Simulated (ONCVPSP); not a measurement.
# Pseudopotential generation for actinium: ONCV, PBE

Aim: build the potential from the settings below, then test how well it stands in for the atom: other configurations, scattering, ghost states and the plane-wave cutoff that it needs.

Program: ONCVPSP 4.0.1. Reference atom: PBE, scalar-relativistic, spherical and spin-unpolarised. All values are calculated.

## (1) Starting point

Typed settings, in words:

- element: actinium (Ac, Z = 89)
- type: optimised norm-conserving Vanderbilt (ONCV)
- frozen core: [Xe] 4f14 5d10
- valence charge: 11
- reference configuration: 6s2 6p6 6d1 7s1.75 7p0.25
- partial waves: 6s+7s: rc 2.45 bohr, ncon 5, nbas 9, qcut 3.9 1/bohr, 2 projectors; 6p+7p: rc 3.20 bohr, ncon 3, nbas 6, qcut 4.6 1/bohr, 2 projectors; 6d: rc 3.00 bohr, ncon 4, nbas 8, qcut 3.7 1/bohr, 2 projectors, debl 0.8 Ha; f scattering state at 0.37 Ha: rc 2.45 bohr, ncon 4, nbas 7, qcut 3.9 1/bohr, local
- local potential: the f channel
- core correction: Teter function, fcfact 3, rcfact 1.5

An earlier all-electron run gives the scale for the radii.

All-electron outer shells of the reference configuration (PBE, scalar-relativistic, ld1.x):

| shell | level (eV) | outermost node (bohr) | outermost maximum (bohr) |
| --- | --- | --- | --- |
| 5d | -80.47 | 0.45 | 0.86 |
| 6s | -40.93 | 0.84 | 1.45 |
| 6p | -20.45 | 0.95 | 1.75 |
| 7s | -4.15 | 1.90 | 3.76 |
| 6d | -2.50 | 1.17 | 2.65 |
| 7p | -1.35 | 2.40 | 5.20 |
| 5f | -0.28 | 0.47 | 1.27 |

## (2) Generating the potential

Ac.dat

```
# ATOM AND REFERENCE CONFIGURATION
# atsym  z   nc   nv     iexc    psfile
  Ac 89.00   13    5        4      upf
#
#   n    l    f
    1    0    2.00
    2    0    2.00
    2    1    6.00
    3    0    2.00
    3    1    6.00
    3    2   10.00
    4    0    2.00
    4    1    6.00
    4    2   10.00
    4    3   14.00
    5    0    2.00
    5    1    6.00
    5    2   10.00
    6    0    2.00
    6    1    6.00
    6    2    1.00
    7    0    1.75
    7    1    0.25
#
# PSEUDOPOTENTIAL AND OPTIMIZATION
# lmax
    3
#
#   l,   rc,      ep,       ncon, nbas, qcut
    0    2.45    0.00    5    9    3.90
    1    3.20    0.00    3    6    4.60
    2    3.00    0.00    4    8    3.70
    3    2.45    0.37    4    7    3.90
#
# LOCAL POTENTIAL
# lloc, lpopt,  rc(5),   dvloc0
    3    5    2.45    0.00
#
# VANDERBILT-KLEINMAN-BYLANDER PROJECTORs
# l, nproj, debl
    0    2    4.00
    1    2    3.80
    2    2    0.80
    3    0    2.50
#
# MODEL CORE CHARGE
# icmod, fcfact, rcfact
    3    3.00    1.50
#
# LOG DERIVATIVE ANALYSIS
# epsh1, epsh2, depsh
   -3.00    5.00    0.02
#
# OUTPUT GRID
# rlmax, drl
    6.00    0.01
#
# TEST CONFIGURATIONS
# ncnf
    4
# nvcnf
#   n    l    f
    5
    6    0    2.00
    6    1    6.00
    6    2    1.00
    7    0    2.00
    7    1    0.00
#
    5
    6    0    2.00
    6    1    6.00
    6    2    1.00
    7    0    1.00
    7    1    0.00
#
    5
    6    0    2.00
    6    1    6.00
    6    2    1.00
    7    0    0.00
    7    1    0.00
#
    5
    6    0    2.00
    6    1    6.00
    6    2    0.00
    7    0    2.00
    7    1    1.00
#
```

Run with:

```bash
oncvpsp.x < Ac.dat > Ac.out
```

Output in Ac.out (without the consistency checks and plot data):

```text
ONCVPSP  (Optimized Norm-Conservinng Vanderbilt PSeudopotential)
scalar-relativistic version 4.0.1

#   n    l    f        energy (Ha)
    1    0    2.00    -3.9367723E+03
    2    0    2.00    -7.2675931E+02
    2    1    6.00    -6.0997558E+02
    3    0    2.00    -1.8123964E+02
    3    1    6.00    -1.4855107E+02
    3    2   10.00    -1.1882365E+02
    4    0    2.00    -4.5043940E+01
    4    1    6.00    -3.4357835E+01
    4    2   10.00    -2.3136991E+01
    4    3   14.00    -1.1065396E+01
    5    0    2.00    -9.6697797E+00
    5    1    6.00    -6.4486340E+00
    5    2   10.00    -2.9572326E+00
    6    0    2.00    -1.5040797E+00
    6    1    6.00    -7.5167514E-01
    6    2    1.00    -9.1887508E-02
    7    0    1.75    -1.5233713E-01
    7    1    0.25    -4.9445333E-02

Reference configufation results
  iterations    23
  all-electron total energy (Ha)   -2.57038511D+04

Begin loop to  construct optimized pseudo wave functions
and semi-local pseudopoentials for all angular momenta

Calculating optimized projector #   1

 for l=   0

    Fraction of norm inside rc  0.938855
    Optimizing pswf for qcut=   3.89 a_B^-1,  ecut=   7.58 Ha
    Residual kinetic energy error=  1.34D-03 Ha

    Energy error per electron        Cutoff
         Ha          eV             Ha
         0.01000     0.27211        5.53
         0.00100     0.02721        8.73
         0.00010     0.00272       34.07
         0.00001     0.00027       40.02

Calculating optimized projector #   2

 for l=   0

    Fraction of norm inside rc  0.068514
    Optimizing pswf for qcut=   3.89 a_B^-1,  ecut=   7.58 Ha
    Residual kinetic energy error=  6.32D-04 Ha

    Energy error per electron        Cutoff
         Ha          eV             Ha
         0.01000     0.27211        4.43
         0.00100     0.02721        7.11
         0.00010     0.00272       14.57
         0.00001     0.00027       38.38

Calculating optimized projector #   1

 for l=   1

    Fraction of norm inside rc  0.951537
    Optimizing pswf for qcut=   4.60 a_B^-1,  ecut=  10.60 Ha
    Residual kinetic energy error=  1.34D-07 Ha

    Energy error per electron        Cutoff
         Ha          eV             Ha
         0.01000     0.27211        2.99
         0.00100     0.02721        3.85
         0.00010     0.00272        5.54
         0.00001     0.00027        8.06

Calculating optimized projector #   2

 for l=   1

    Fraction of norm inside rc  0.050000
    Optimizing pswf for qcut=   4.60 a_B^-1,  ecut=  10.60 Ha
    Residual kinetic energy error=  3.96D-08 Ha

    Energy error per electron        Cutoff
         Ha          eV             Ha
         0.01000     0.27211        2.07
         0.00100     0.02721        3.17
         0.00010     0.00272        4.19
         0.00001     0.00027        7.41

   Wellstate for l =  2  n =  8
     eigenvalue =   0.7081
     asymptotic potential =   1.2081
     half-point radius =  7.7645

Calculating optimized projector #   1

 for l=   2

    Fraction of norm inside rc  0.431636
    Optimizing pswf for qcut=   3.71 a_B^-1,  ecut=   6.87 Ha
    Residual kinetic energy error=  3.48D-06 Ha

    Energy error per electron        Cutoff
         Ha          eV             Ha
         0.01000     0.27211        2.66
         0.00100     0.02721        3.75
         0.00010     0.00272        4.75
         0.00001     0.00027        5.68

Calculating optimized projector #   2

 for l=   2

    Fraction of norm inside rc  0.128663
    Optimizing pswf for qcut=   3.71 a_B^-1,  ecut=   6.87 Ha
    Residual kinetic energy error=  1.81D-05 Ha

    Energy error per electron        Cutoff
         Ha          eV             Ha
         0.01000     0.27211        3.14
         0.00100     0.02721        4.22
         0.00010     0.00272        5.30
         0.00001     0.00027        8.76

WARNING wellstate: localized bound state found for n= 5 l= 3
WARNING this state with energy -0.01028609
WARNING will be used for the first projector

Calculating optimized projector #   1

 for l=   3

    Fraction of norm inside rc  0.716414
    Optimizing pswf for qcut=   3.89 a_B^-1,  ecut=   7.58 Ha
    Residual kinetic energy error=  2.04D-01 Ha

    Energy error per electron        Cutoff
         Ha          eV             Ha
         0.01000     0.27211       29.25
         0.00100     0.02721       34.73
         0.00010     0.00272       49.35

Construct Vanderbilt / Kleinmman-Bylander projectors

B matrix Hermiticity error, ll=   0
   1   2    1.1354E-04

  Orthonormal projector coefficients  6.2172E+00 -5.3920E+00

B matrix Hermiticity error, ll=   1
   1   2    3.0663E-05

  Orthonormal projector coefficients  4.2768E+00 -3.1882E+00

B matrix Hermiticity error, ll=   2
   1   2   -3.5258E-05

  Orthonormal projector coefficients  3.6176E+00 -1.8061E+00

Model core correction analysis
  based on d2Exc/dn_idn_j

d2excae - all-electron derivatives

   -2.398741D-02   -1.917596D-02   -4.928705D-03   -1.600151D-03
   -8.819928D-04
   -1.917587D-02   -2.100631D-02   -9.848263D-03   -3.285719D-03
   -9.179623D-04
   -4.928479D-03   -9.848086D-03   -1.672523D-02   -1.617049D-02
   -9.369306D-03
   -1.599806D-03   -3.284750D-03   -1.616759D-02   -2.226969D-02
   -1.641438D-02
   -8.819744D-04   -9.174222D-04   -9.358944D-03   -1.640703D-02
   -2.503666D-02

d2excps - pseudofunction derivatives with no core correction

   -3.513422D-02   -2.508632D-02   -6.151790D-03   -2.772248D-03
   -1.295706D-03
   -2.508755D-02   -2.312336D-02   -1.020251D-02   -3.984832D-03
   -1.124813D-03
   -6.151744D-03   -1.020226D-02   -1.680610D-02   -1.630443D-02
   -9.408022D-03
   -2.772368D-03   -3.983869D-03   -1.630157D-02   -2.244845D-02
   -1.646916D-02
   -1.295815D-03   -1.124289D-03   -9.397669D-03   -1.646183D-02
   -2.505402D-02

rms 2nd derivative error    2.871202E-03

rmatch, rhocmatch    1.4066    2.4342

Teter function model core charge with specified parameters

d2excps - pseudofunction derivatives with core correction

   -2.285372D-02   -1.821582D-02   -5.296870D-03   -1.777709D-03
   -8.436868D-04
   -1.821584D-02   -1.848904D-02   -9.427748D-03   -3.536316D-03
   -8.557666D-04
   -5.296668D-03   -9.427574D-03   -1.646976D-02   -1.616373D-02
   -9.370205D-03
   -1.777396D-03   -3.535423D-03   -1.616074D-02   -2.222297D-02
   -1.642008D-02
   -8.436585D-04   -8.552186D-04   -9.359830D-03   -1.641275D-02
   -2.503148D-02

rms 2nd derivative error    6.436511E-04

Pseudoatom total energy  -30.206447

Diagnostic tests using Vanderbilt-Kleinman-Bylander pseudopotentials
  1 or more projectors used as specified by nproj input data

   l    rcore       rmatch      e in        delta e   norm test  slope test

   0   2.4535569   2.5280522  -1.5040797   0.0000008   1.0001934   1.0001901
   0   2.4535569   2.5280522  -0.1523371   0.0000015   1.0000210   1.0000157

   1   3.2114804   3.3089879  -0.7516751  -0.0000007   1.0000871   1.0000851
   1   3.2114804   3.3089879  -0.0494453   0.0000008   1.0000227   1.0000098

   2   3.0069589   3.0982566  -0.0918875   0.0000002   1.0000268   1.0000276
   2   3.0069589   3.0982566   0.7081125   0.0000005   1.0001382   1.0001382

   3   2.4535569   2.5280522  -0.0102861   0.0000007   0.9999867   0.9999774

 Testing for bound ghosts
   n   l    E NL Schr. Eq   E Basis Diag.   E Cutoff

       0                       -7.448917     58.29  WARNING - GHOST(-)
   1   0       -1.504079       -1.503932     58.29
   2   0       -0.152336       -0.133964     58.29

       1                       -2.538775     15.21  WARNING - GHOST(-)
   2   1       -0.751676       -0.729860     15.21
   3   1       -0.049445       -0.031307     15.21

   3   2       -0.091887       -0.089328     38.01

 Testing for highly-localized positive-energy ghosts
       l    <radius>/rc     E Basis Diag.   E Cutoff

       0        0.948513        1.571312     58.29  WARNING - GHOST(+)

       2        0.552918        2.179461     38.01  WARNING - GHOST(+)

Test configuration 0

   n   l     f        eae           eps        diff
   1   0  2.0000-3936.77231580
   2   0  2.0000 -726.75930912
   2   1  6.0000 -609.97558482
   3   0  2.0000 -181.23964073
   3   1  6.0000 -148.55107287
   3   2 10.0000 -118.82365258
   4   0  2.0000  -45.04394036
   4   1  6.0000  -34.35783465
   4   2 10.0000  -23.13699107
   4   3 14.0000  -11.06539589
   5   0  2.0000   -9.66977969
   5   1  6.0000   -6.44863397
   5   2 10.0000   -2.95723258
   6   0  2.0000   -1.50407970   -1.50407890    7.96D-07
   6   1  6.0000   -0.75167514   -0.75167586   -7.18D-07
   6   2  1.0000   -0.09188751   -0.09188729    2.19D-07
   7   0  1.7500   -0.15233713   -0.15233562    1.51D-06
   7   1  0.2500   -0.04944533   -0.04944455    7.81D-07

    Total energies and differences
      AE_ref= -2.57038511D+04  AE_tst= -2.57038511D+04  dif=  0.00D+00
      PS_ref= -3.02064471D+01  PS_tst= -3.02064471D+01  dif=  1.42D-14
      PSP excitation error= -1.42D-14

Test configuration 1

   n   l     f        eae           eps        diff
   1   0  2.0000-3936.75964276
   2   0  2.0000 -726.74668647
   2   1  6.0000 -609.96296862
   3   0  2.0000 -181.22699204
   3   1  6.0000 -148.53842503
   3   2 10.0000 -118.81100840
   4   0  2.0000  -45.03128508
   4   1  6.0000  -34.34518221
   4   2 10.0000  -23.12434158
   4   3 14.0000  -11.05274549
   5   0  2.0000   -9.65715540
   5   1  6.0000   -6.43603385
   5   2 10.0000   -2.94468589
   6   0  2.0000   -1.49158693   -1.49154954    3.74D-05
   6   1  6.0000   -0.73944880   -0.73950849   -5.97D-05
   6   2  1.0000   -0.08277037   -0.08279165   -2.13D-05
   7   0  2.0000   -0.14497874   -0.14495978    1.90D-05

    Total energies and differences
      AE_ref= -2.57038511D+04  AE_tst= -2.57038766D+04  dif= -2.55D-02
      PS_ref= -3.02064471D+01  PS_tst= -3.02319779D+01  dif= -2.55D-02
      PSP excitation error= -3.27D-08

Test configuration 2

   n   l     f        eae           eps        diff
   1   0  2.0000-3936.97444227
   2   0  2.0000 -726.96091656
   2   1  6.0000 -610.17719622
   3   0  2.0000 -181.44124361
   3   1  6.0000 -148.75267554
   3   2 10.0000 -119.02522792
   4   0  2.0000  -45.24551349
   4   1  6.0000  -34.55939204
   4   2 10.0000  -23.33852785
   4   3 14.0000  -11.26693063
   5   0  2.0000   -9.87109469
   5   1  6.0000   -6.64983989
   5   2 10.0000   -3.15813610
   6   0  2.0000   -1.70407783   -1.70467224   -5.94D-04
   6   1  6.0000   -0.95085297   -0.95091960   -6.66D-05
   6   2  1.0000   -0.27369279   -0.27355551    1.37D-04
   7   0  1.0000   -0.31870128   -0.31882144   -1.20D-04

    Total energies and differences
      AE_ref= -2.57038511D+04  AE_tst= -2.57036466D+04  dif=  2.05D-01
      PS_ref= -3.02064471D+01  PS_tst= -3.00018411D+01  dif=  2.05D-01
      PSP excitation error= -1.03D-04

Test configuration 3

   n   l     f        eae           eps        diff
   1   0  2.0000-3937.22573634
   2   0  2.0000 -727.21147405
   2   1  6.0000 -610.42774363
   3   0  2.0000 -181.69177052
   3   1  6.0000 -149.00319744
   3   2 10.0000 -119.27572272
   4   0  2.0000  -45.49592035
   4   1  6.0000  -34.80975974
   4   2 10.0000  -23.58885545
   4   3 14.0000  -11.51725124
   5   0  2.0000  -10.12084807
   5   1  6.0000   -6.89931924
   5   2 10.0000   -3.40697541
   6   0  2.0000   -1.95050922   -1.95209216   -1.58D-03
   6   1  6.0000   -1.19388860   -1.19415349   -2.65D-04
   6   2  1.0000   -0.49092224   -0.49071735    2.05D-04

    Total energies and differences
      AE_ref= -2.57038511D+04  AE_tst= -2.57032332D+04  dif=  6.18D-01
      PS_ref= -3.02064471D+01  PS_tst= -2.95880088D+01  dif=  6.18D-01
      PSP excitation error= -5.11D-04

Test configuration 4

   n   l     f        eae           eps        diff
   1   0  2.0000-3936.84661334
   2   0  2.0000 -726.83552248
   2   1  6.0000 -610.05174242
   3   0  2.0000 -181.31562566
   3   1  6.0000 -148.62704041
   3   2 10.0000 -118.89978145
   4   0  2.0000  -45.11961715
   4   1  6.0000  -34.43349487
   4   2 10.0000  -23.21267893
   4   3 14.0000  -11.14106477
   5   0  2.0000   -9.74503170
   5   1  6.0000   -6.52376186
   5   2 10.0000   -3.03248946
   6   0  2.0000   -1.57787273   -1.57573685    2.14D-03
   6   1  6.0000   -0.81960638   -0.81935457    2.52D-04
   7   0  2.0000   -0.18612264   -0.18605254    7.01D-05
   7   1  1.0000   -0.07122587   -0.07119743    2.84D-05

    Total energies and differences
      AE_ref= -2.57038511D+04  AE_tst= -2.57038244D+04  dif=  2.67D-02
      PS_ref= -3.02064471D+01  PS_tst= -3.01795231D+01  dif=  2.69D-02
      PSP excitation error= -2.07D-04
```

It took 7.2 s on 1 thread of Intel Xeon Platinum 8375C at 2.90GHz, shared host.

The projector energies used in the f channel were -0.010 Ha; the program set a typed value aside.

Partial waves on a coarse radial grid (AE all-electron, PS pseudo):

```csv
r (bohr),6d AE,6d PS,6p AE,6p PS
0.160,-0.0052,0.0007,-0.0807,0.0173
0.320,0.1467,0.0058,0.2576,0.0675
0.480,-0.0594,0.0187,-0.2144,0.1460
0.640,-0.2266,0.0420,-0.4441,0.2457
0.800,-0.2498,0.0768,-0.2959,0.3574
0.960,-0.1699,0.1228,0.0194,0.4714
1.120,-0.0431,0.1781,0.3364,0.5777
1.280,0.0928,0.2398,0.5822,0.6677
1.440,0.2183,0.3040,0.7413,0.7350
1.600,0.3245,0.3668,0.8228,0.7754
1.760,0.4094,0.4245,0.8441,0.7884
1.920,0.4735,0.4744,0.8229,0.7756
2.080,0.5192,0.5148,0.7741,0.7410
2.240,0.5493,0.5447,0.7098,0.6901
2.400,0.5669,0.5640,0.6385,0.6286
2.560,0.5744,0.5733,0.5661,0.5621
2.720,0.5743,0.5741,0.4962,0.4950
2.880,0.5684,0.5683,0.4311,0.4309
3.040,0.5581,0.5581,0.3720,0.3720
3.200,0.5447,0.5447,0.3192,0.3192
3.360,0.5291,0.5291,0.2727,0.2727
3.520,0.5119,0.5119,0.2321,0.2321
3.680,0.4936,0.4936,0.1969,0.1969
3.840,0.4747,0.4747,0.1666,0.1666
4.000,0.4553,0.4553,0.1407,0.1407
4.160,0.4357,0.4357,0.1186,0.1185
```

Densities times 4π (e/bohr³); a dash where the program caps the true core:

```
r (bohr)  pseudo valence  true core  model core
   0.160          0.7967          –       7.171
   0.480           1.379          –       6.196
   0.800           2.206          –       4.605
   1.120           2.614      11.18       2.918
   1.440           2.373       2.03       1.551
   1.760           1.706     0.3512      0.6737
   2.080           1.018    0.06055       0.228
   2.400          0.5593     0.0105     0.05493
   2.720          0.3066   0.001839    0.007504
   3.040          0.1784  0.0003253    0.000192
   3.360          0.1137  5.829e-05   0.0001112
   3.680         0.07811  1.058e-05   0.0001168
   4.000         0.05619  1.959e-06   1.595e-05
```

## (3) The configuration tests of the same run

The tests as a table, with energies relative to 6s2 6p6 6d1 7s1.75 7p0.25.

```csv
valence configuration,charge,ΔE all-electron (eV),error AE − PS (meV)
6s2 6p6 6d1 7s2 7p0,0,-0.695,0.0
6s2 6p6 6d1 7s1 7p0,+1,5.565,-2.8
6s2 6p6 6d1 7s0 7p0,+2,16.815,-14
6s2 6p6 6d0 7s2 7p1,0,0.727,-5.6
```

## (4) Logarithmic derivatives

Taken from the files of the generation run. The phase is arctan(r·R′/R) of the radial function R, unwrapped, with energies in Ha. A pole is an energy at which the radial function vanishes at the test radius. The pseudo phase is shifted by a multiple of π to meet the all-electron one at the reference energy. Levels narrower than the energy grid can be missing from the poles. The last column is the largest difference on the grid between −0.5 and +0.5 Ha.

| channel | radius (bohr) | reference (Ha) | poles AE | poles PS | window around the reference with phases within 0.05 rad (Ha) | largest difference near zero (rad) |
| --- | --- | --- | --- | --- | --- | --- |
| s | 2.48 | -0.15 | -1.25, 3.32 | -1.25, 1.53 | below 0.5 | 0.012 |
| p | 3.25 | -0.05 | -0.64, 1.82 | -2.60, -0.64, 1.85 | -2.6 to 3.1 | 0.003 |
| d | 3.04 | -0.09 | -2.94, 0.53, 3.62 | 0.53, 2.18, 3.96 | -2.9 to 1.5 | 0.000 |
| f | 2.48 | -0.01 | 0.27, 3.45 | 0.36 | -0.1 to 0.3 | 0.179 |

Phases (rad) along the scan:

```csv
E (Ha),f AE,f PS,d AE,d PS
-2.98,1.378,1.392,1.397,-1.733
-2.54,1.359,1.377,-1.750,-1.751
-2.10,1.333,1.357,-1.775,-1.776
-1.66,1.296,1.329,-1.812,-1.813
-1.22,1.235,1.282,-1.879,-1.879
-0.78,1.104,1.182,-2.038,-2.039
-0.34,0.526,0.705,-2.906,-2.906
0.10,-1.375,-1.360,-4.447,-4.447
0.54,-1.762,-1.641,-4.718,-4.718
0.98,-2.131,-1.746,-4.876,-4.877
1.42,-3.380,-1.837,-5.200,-5.216
1.86,-4.284,-1.959,-6.993,-7.240
2.30,-4.513,-2.194,-7.607,-8.964
2.74,-4.615,-2.813,-7.742,-10.818
3.18,-4.680,-3.822,-7.808,-10.914
3.62,-4.731,-4.282,-7.854,-10.965
4.06,-4.782,-4.464,-7.897,-11.004
4.50,-4.848,-4.561,-7.950,-11.042
4.94,-4.965,-4.624,-8.046,-11.089
```

## (5) Plane-wave cutoff and ghosts

Read off the output, the cutoffs (Ha) at which the residual kinetic energy of the hardest occupied pseudo-wave falls to 1 and 0.1 mHa per electron: 8.7 Ha and 34 Ha.

The program's own ghost test: GHOST(-) flagged for s at -202.7 eV, p at -69.1 eV; GHOST(+) flagged for s at 42.8 eV, d at 59.3 eV.

Cutoff (Ha) at which the first wave of each channel reaches a given error (Ha per electron):

```
  error     s    p    d     f
1.0e-02   5.5  3.0  2.7  29.2
3.2e-03   6.8  3.4  3.3  32.4
1.0e-03   8.7  3.9  3.8  34.7
3.2e-04  23.9  4.3  4.3  40.5
1.0e-04  34.1  5.5  4.8  49.4
3.2e-05  37.4  6.9  5.2  86.6
```

## (6) Outcome

| quantity | value |
| --- | --- |
| cutoffs for 1 and 0.1 mHa per electron, occupied waves | 8.7 Ha and 34 Ha |
| bound ghosts | s at -202.70 eV, p at -69.08 eV |
| GHOST(+) flags | s at 43 eV, d at 59 eV |
| largest test error (AE − PS) | -14 meV, for 6s2 6p6 6d1 7s0 7p0 |
| largest phase difference near zero energy, channels read | 0.179 rad |
| rms error of d²Exc/dn², without and with the model core | 2.87 and 0.64 mHa |
| projector energies reset by the program | f: -0.010 Ha |

It has a bound ghost (s, p), a state that the atom doesn't have, and that rules the file out. The worst unpolarised test, 6s2 6p6 6d1 7s0 7p0, is off by 14 meV on 16.8 eV; by total energies transferability rates as good. Atomic tests can pass in spite of a ghost, since they solve only for the levels asked. It counts as soft on the atom at that tolerance, with 8.7 Ha needed at the looser tolerance. The tighter tolerance needs 34 Ha, and converged work needs a cutoff nearer that. At the looser tolerance the 6s wave is the slowest; 7s needs 7 Ha. That counts occupied waves only; other projectors can need more. Near zero energy the largest phase difference among the channels read is 0.18 rad, in the f channel. The pseudo curves have a pole with no partner nearby in the atom's: p at -2.60 Ha. The program also flags highly localised states, GHOST(+) (s, d).
